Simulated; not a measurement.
The system is WAu.

```
CELL_PARAMETERS angstrom
0.00000 2.74798 2.74798
2.74798 0.00000 2.74798
2.74798 2.74798 0.00000
ATOMIC_POSITIONS crystal
W 0.00000 0.00000 0.00000
Au 0.75000 0.75000 0.75000
```

The cell was built by a generator and needn't be a form met in nature.

- Program: an electronic-structure code
- Task: relaxation of cell and atoms
- Functional: revPBE
- Dispersion: D4
- Potentials or basis: built-in PAW
- Cutoff: 420 eV (not typed: the program's choice for these potentials)
- k mesh: 8 × 8 × 8
- Occupations: fermi-dirac, width 0.05 eV
- Spin: no spin polarisation

At the start: volume 20.75 Å³/atom.

Where does the relaxation end?

It ends after 5 steps and the volume is 23.89 Å³/atom (+15.1 %); space group F-43m (No. 216, to 0.05 Å).

The path:
```
step  energy change (eV)  largest force (eV/Å)  volume (Å³)
   1              0.0000                0.0000        41.50
   2             -0.4660                0.0000        47.87
   3             -0.4661                0.0000        47.80
   4             -0.4661                0.0000        47.78
   5             -0.4684                0.0000        47.78
```

Final structure:
```
W Au
1.0
     0.00000    2.88004    2.88004
     2.88004    0.00000    2.88004
     2.88004    2.88004    0.00000
W Au
1 1
Cartesian
  0.0000 0.0000 0.0000
  4.3201 4.3201 4.3201
```

Caveat: the volume moved by over 15 %; the plane-wave basis is chosen anew once the cell has moved, so the energies of steps on either side of that aren't comparable; pairwise dispersion overbinds metals, which lowers pressure and volume; the PAW data sets come from PBE, with cores solved anew for the run's functional, which leaves a small shift of forces and pressure.

Time and hardware: the revPBE+D4 cell relaxation behind this (2 atoms in its input) needed 8.8 s (wall time) on 2 threads of Arm Neoverse V1, with a peak memory of 0.35 GiB. The command was `dft run input.yaml --threads 2 --pin off --max-ram 5632MiB --backend cpu --events-out ev --progress --plain --runs-dir out`. The host was shared with other jobs. The program was a development build.
